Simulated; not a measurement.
## C2H5BBrCl, SMILES BC(C)(Cl)Br: vertical energies of changing the electron count, step by step

Program: the program's Python interface.

The cells in order, each with its output:

```python
import dft as az
```

```python
def energy_of(molecule, charge=0, unpaired=0):
    calc = (
        molecule.calculation()
        .basis(gaussian="def2-SVP")
        .functional("PBE")
    )
    if charge:
        calc = calc.charge(charge)
    if unpaired:
        calc = calc.spin("collinear", total=unpaired)
    report = calc.run(threads=1).report
    if report["published_state_doubts"]:
        print("  doubts:", report["published_state_doubts"])
    return report["free_energy_ev"]
```

```python
geometry_ang = [
    ("B", (-1.1124, 0.7172, 0.4839)),
    ("C", (0.3517, 0.3396, 0.2088)),
    ("C", (0.3927, -0.9776, -0.5678)),
    ("Cl", (1.2773, 0.1896, 1.7663)),
    ("Br", (1.2185, 1.7321, -0.8387)),
    ("H", (-1.8914, 0.9523, -0.4416)),
    ("H", (-1.5435, 0.9025, 1.5762)),
    ("H", (-0.044, -0.8733, -1.5454)),
    ("H", (1.4898, -1.2409, -0.69)),
    ("H", (-0.0556, -1.7927, 0.0514)),
]
molecule = az.Crystal.molecule()
for symbol, xyz in geometry_ang:
    molecule = molecule.atom(symbol, xyz)
```

```python
parent = energy_of(molecule, 0, 0)
cation = energy_of(molecule, 1, 1)
print(f"E(N)   = {parent:.5f} eV")
print(f"E(N-1) = {cation:.5f} eV  (1 unpaired)")
print(f"vertical ionisation energy {cation - parent:.3f} eV")
```

    E(N)   = -85365.52253 eV
    E(N-1) = -85355.74043 eV  (1 unpaired)
    vertical ionisation energy 9.782 eV

At this unrelaxed geometry removing an electron costs 9.78 eV.

Notes:
- The settings weren't tested for convergence.
- The geometry is a force-field or estimated start, not a minimum of this method, and the basis set is short of its limit. All parts are taken at fixed geometry, without zero-point energy. At an unrelaxed start these energies can be a whole eV from those at the minimum, and a small affinity can change sign.
- Wall time of the script: 48 s on 1 thread of Arm Neoverse V1, with other jobs on the host, peak memory 0.36 GiB.
